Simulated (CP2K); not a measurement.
# PBE/TZV2P-MOLOPT-PBE-GTH (core potential) run of C3H9Ga (trimethylgallium (TMGa))

Aim: the energy change on altering one bond length of C3H9Ga (trimethylgallium (TMGa)) at PBE/TZV2P-MOLOPT-PBE-GTH (core potential), from 2 runs. 

Program for the calculation: CP2K 2026.2.

**1. Starting point**

C3H9Ga: 13 atoms, total charge 0, spin state singlet. SMILES: `C[Ga](C)C`. Geometry: relaxed at PBE0-D4/def2-TZVP.

Bond lengths: C1–Ga2 1.976 Å, Ga2–C3 1.976 Å, Ga2–C4 1.976 Å, C1–H5 1.092 Å, C1–H6 1.096 Å, C1–H7 1.092 Å, C3–H8 1.092 Å, C3–H9 1.092 Å, C3–H10 1.096 Å, C4–H11 1.092 Å, C4–H12 1.096 Å, C4–H13 1.092 Å. Some angles: C1–Ga2–C3 119.7°, C1–Ga2–C4 120.1°, C3–Ga2–C4 120.1°, Ga2–C1–H5 111.9°, Ga2–C1–H6 109.2°, Ga2–C1–H7 112.2°, Ga2–C3–H8 111.9°, Ga2–C3–H9 112.2°, Ga2–C3–H10 109.2°, Ga2–C4–H11 112.0°.

**2. A single-point energy at PBE/TZV2P-MOLOPT-PBE-GTH (core potential)**

Contents of job.inp:

```
&GLOBAL
   PROJECT job
   RUN_TYPE ENERGY
   PRINT_LEVEL MEDIUM
&END GLOBAL

&FORCE_EVAL
   METHOD Quickstep
   &DFT
      BASIS_SET_FILE_NAME BASIS_MOLOPT_UZH
      POTENTIAL_FILE_NAME POTENTIAL_UZH
      ! Quickstep
      &QS
         METHOD GPW
         EPS_DEFAULT 1.0E-10
      &END QS
      ! real-space grids
      &MGRID
         CUTOFF 400
         REL_CUTOFF 50
         NGRIDS 4
      &END MGRID
      &POISSON
         PERIODIC NONE
         POISSON_SOLVER MULTIPOLE
      &END POISSON
      ! self-consistent field
      &SCF
         SCF_GUESS ATOMIC
         EPS_SCF 1.0E-06
         MAX_SCF 40
         &OT
            MINIMIZER DIIS
            PRECONDITIONER FULL_SINGLE_INVERSE
         &END OT
         &OUTER_SCF
            EPS_SCF 1.0E-06
            MAX_SCF 8
         &END OUTER_SCF
      &END SCF
      ! exchange and correlation
      &XC
         &XC_FUNCTIONAL PBE
         &END XC_FUNCTIONAL
      &END XC
      &PRINT
         &MOMENTS
            PERIODIC F
            REFERENCE COM
            MAX_MOMENT 1
         &END MOMENTS
         &MO_CUBES
            NLUMO 5
            NHOMO -1
            WRITE_CUBE F
         &END MO_CUBES
         &HIRSHFELD OFF
         &END HIRSHFELD
      &END PRINT
   &END DFT
   &SUBSYS
      &CELL
         ABC 11.1 11.9 11.3
         PERIODIC NONE
      &END CELL
      &COORD
         C     -0.386610     1.662740    -0.990030
         Ga     0.030950    -0.015220    -0.033330
         C      1.404300    -0.017040     1.387570
         C     -0.984810    -1.662120    -0.433110
         H      0.495980     2.295540    -1.105570
         H     -1.118900     2.235600    -0.410630
         H     -0.822360     1.479540    -1.974110
         H      2.207150     0.693340     1.179140
         H      1.838150    -1.007150     1.540450
         H      0.944020     0.286540     2.334210
         H     -1.317660    -1.695390    -1.472580
         H     -1.882270    -1.692900     0.194460
         H     -0.407960    -2.563490    -0.216480
      &END COORD
      &TOPOLOGY
         &CENTER_COORDINATES
         &END CENTER_COORDINATES
      &END TOPOLOGY
      &KIND C
         BASIS_SET TZV2P-MOLOPT-PBE-GTH-q4
         POTENTIAL GTH-PBE-q4
      &END KIND
      &KIND Ga
         BASIS_SET TZV2P-MOLOPT-PBE-GTH-q13
         POTENTIAL GTH-PBE-q13
      &END KIND
      &KIND H
         BASIS_SET TZV2P-MOLOPT-PBE-GTH-q1
         POTENTIAL GTH-PBE-q1
      &END KIND
   &END SUBSYS
&END FORCE_EVAL
```

Launch:

```
$ OMP_NUM_THREADS=1 cp2k.psmp -i job.inp -o job.out
```

What it wrote:

```text
CP2K| version string:                                       CP2K version 2026.2
[...]
 GLOBAL| Method name                                                        CP2K
[...]
 GLOBAL| Run type                                                         ENERGY
[...]
 DFT| Spin restricted Kohn-Sham (RKS) calculation                            RKS
 DFT| Multiplicity                                                             1
[...]
 DFT| Charge                                                                   0
[...]
 FUNCTIONAL| PBE:
 QS| Method:                                                                 GPW
[...]
 QS| Density cutoff [a.u.]:                                                200.0
[...]
 QS| Relative density cutoff [a.u.]:                                        25.0
[...]
                             - Atoms:                                         13
[...]
                             - Spherical basis functions:                    254
[...]
 Number of electrons:                                                         34
[...]
     1 OT DIIS     0.80E-01    1.6     0.12519644       -92.9407379769 -9.29E+01
[...]
    32 OT DIIS     0.80E-01    1.8     0.00000097       -96.9850525848 -1.82E-09
  *** SCF run converged in    32 steps ***
[...]
  Overlap energy of the core charge distribution:               0.00000267868558
  Self energy of the core charge distribution:               -149.94575917989499
  Core Hamiltonian energy:                                     46.25506381786804
  Hartree energy:                                              25.35674647427420
  Exchange-correlation energy:                                -18.65110637571155
  Total energy:                                               -96.98505258477873
[...]
                     Mulliken Population Analysis
 #  Atom  Element  Kind  Atomic population                           Net charge
       1     C        1          3.997688                              0.002312
       2     Ga       2         12.882698                              0.117302
       3     C        1          3.999584                              0.000416
       4     C        1          3.996640                              0.003360
       5     H        3          1.011881                             -0.011881
       6     H        3          1.018773                             -0.018773
       7     H        3          1.010837                             -0.010837
       8     H        3          1.010891                             -0.010891
       9     H        3          1.011030                             -0.011030
      10     H        3          1.018648                             -0.018648
      11     H        3          1.011675                             -0.011675
      12     H        3          1.018233                             -0.018233
[...]
  Dipole moment [Debye]
    X= -0.3207775E-01 Y=  0.1724977E-01 Z=  0.3977591E-01  Total=      0.0539320
[...]
 HOMO - LUMO gap [eV] :    4.863254
 ENERGY| Total FORCE_EVAL ( QS ) energy [hartree]            -96.985052584778728
[...]
```

Run time: 58 s. Hardware: 1 thread of Arm Neoverse V2, shared host; peak memory 1 GiB.

**3. The distorted shape at the same level**

Contents of run.inp:

```
&GLOBAL
    PROJECT_NAME run
    RUN_TYPE ENERGY
    PRINT_LEVEL MEDIUM
&END GLOBAL

&FORCE_EVAL
    METHOD QUICKSTEP
    &DFT
        BASIS_SET_FILE_NAME BASIS_MOLOPT_UZH
        POTENTIAL_FILE_NAME POTENTIAL_UZH
        &QS
            METHOD GPW
            EPS_DEFAULT 1.0E-10
        &END QS
        # real-space grids
        &MGRID
            CUTOFF 400
            REL_CUTOFF 50
            NGRIDS 4
        &END MGRID
        &POISSON
            PERIODIC NONE
            POISSON_SOLVER MULTIPOLE
        &END POISSON
        &SCF
            SCF_GUESS ATOMIC
            EPS_SCF 1.0E-06
            MAX_SCF 100
            ADDED_MOS 10
            &DIAGONALIZATION
                ALGORITHM STANDARD
            &END DIAGONALIZATION
            &MIXING
                METHOD PULAY_MIXING
                ALPHA 0.2
                NBUFFER 8
            &END MIXING
        &END SCF
        &XC
            &XC_FUNCTIONAL PBE
            &END XC_FUNCTIONAL
        &END XC
        &PRINT
            &MOMENTS
                PERIODIC F
                REFERENCE COM
                MAX_MOMENT 1
            &END MOMENTS
            &MO ON
                ENERGIES T
                OCCUPATION_NUMBERS T
                NDIGITS 6
                &EACH
                    QS_SCF 0
                &END EACH
                ADD_LAST NUMERIC
            &END MO
            &HIRSHFELD OFF
            &END HIRSHFELD
        &END PRINT
    &END DFT
    &SUBSYS
        &CELL
            ABC 11.2 11.9 11.3
            PERIODIC NONE
        &END CELL
        &COORD
            C      5.118268     7.746715     4.479920
            Ga     5.535828     6.068755     5.436620
            C      6.909178     6.066935     6.857520
            C      4.520068     4.421855     5.036840
            H      6.000857     8.379515     4.364380
            H      4.385978     8.319575     5.059320
            H      4.682517     7.563515     3.495840
            H      7.712028     6.777315     6.649090
            H      7.343028     5.076825     7.010400
            H      6.448897     6.370515     7.804160
            H      4.187218     4.388585     3.997370
            H      3.487972     4.386457     5.758557
            H      5.096918     3.520485     5.253470
        &END COORD
        &KIND C
            BASIS_SET TZV2P-MOLOPT-PBE-GTH-q4
            POTENTIAL GTH-PBE-q4
        &END KIND
        &KIND Ga
            BASIS_SET TZV2P-MOLOPT-PBE-GTH-q13
            POTENTIAL GTH-PBE-q13
        &END KIND
        &KIND H
            BASIS_SET TZV2P-MOLOPT-PBE-GTH-q1
            POTENTIAL GTH-PBE-q1
        &END KIND
    &END SUBSYS
&END FORCE_EVAL
```

Launch:

```
$ OMP_NUM_THREADS=1 cp2k.psmp -i run.inp > run.out 2>&1
```

What it wrote (excerpt; [...] marks lines left out):

```text
CP2K| version string:                                       CP2K version 2026.2
[...]
 GLOBAL| Method name                                                        CP2K
[...]
 GLOBAL| Run type                                                         ENERGY
[...]
 DFT| Spin restricted Kohn-Sham (RKS) calculation                            RKS
 DFT| Multiplicity                                                             1
[...]
 DFT| Charge                                                                   0
[...]
 FUNCTIONAL| PBE:
 QS| Method:                                                                 GPW
[...]
 QS| Density cutoff [a.u.]:                                                200.0
[...]
 QS| Relative density cutoff [a.u.]:                                        25.0
[...]
                             - Atoms:                                         13
[...]
                             - Spherical basis functions:                    254
[...]
 Number of electrons:                                                         34
[...]
     1 NoMix/Diag. 0.20E+00    1.6     1.33359657       -96.1663591722 -9.62E+01
[...]
    21 Pulay/Diag. 0.20E+00    1.9     0.00000093       -96.9741902448  2.71E-08
  *** SCF run converged in    21 steps ***
[...]
  Overlap energy of the core charge distribution:               0.00000240423614
  Self energy of the core charge distribution:               -149.94575917989499
  Core Hamiltonian energy:                                     46.11581733011825
  Hartree energy:                                              25.45732606769463
  Exchange-correlation energy:                                -18.60157686696714
  Total energy:                                               -96.97419024481312
[...]
                     Mulliken Population Analysis
 #  Atom  Element  Kind  Atomic population                           Net charge
       1     C        1          3.997285                              0.002715
       2     Ga       2         12.878715                              0.121285
       3     C        1          3.998756                              0.001244
       4     C        1          3.995529                              0.004471
[...]
  Dipole moment [Debye]
    X=  0.6137238E-01 Y=  0.2987894E-01 Z= -0.2036939E-01  Total=      0.0712336
 ENERGY| Total FORCE_EVAL ( QS ) energy [hartree]            -96.974190244813116
[...]
```

Wall time 43 s (1 thread of Arm Neoverse V2, shared host); peak memory 1.8 GiB.

**4. Outcome**

At PBE/TZV2P-MOLOPT-PBE-GTH (core potential):

```
                                                          quantity         value
                                         first shape: total energy  -96.98505 Eh
                                        first shape: dipole moment        0.05 D
                                          first shape: HOMO energy      -6.17 eV
                                          first shape: LUMO energy      -1.31 eV
                                        first shape: HOMO–LUMO gap       4.86 eV
                                     distorted shape: total energy  -96.97419 Eh
                                    distorted shape: dipole moment        0.07 D
                                      distorted shape: HOMO energy      -6.18 eV
                                      distorted shape: LUMO energy      -1.33 eV
                                    distorted shape: HOMO–LUMO gap       4.85 eV
energy change with the C4–H12 bond stretched from 1.096 to 1.260 Å      0.296 eV
```

With the C4–H12 bond stretched from 1.096 to 1.260 Å the energy rises by 0.30 eV (28.5 kJ/mol). The first shape isn't relaxed at this level, so the change isn't measured from a minimum.
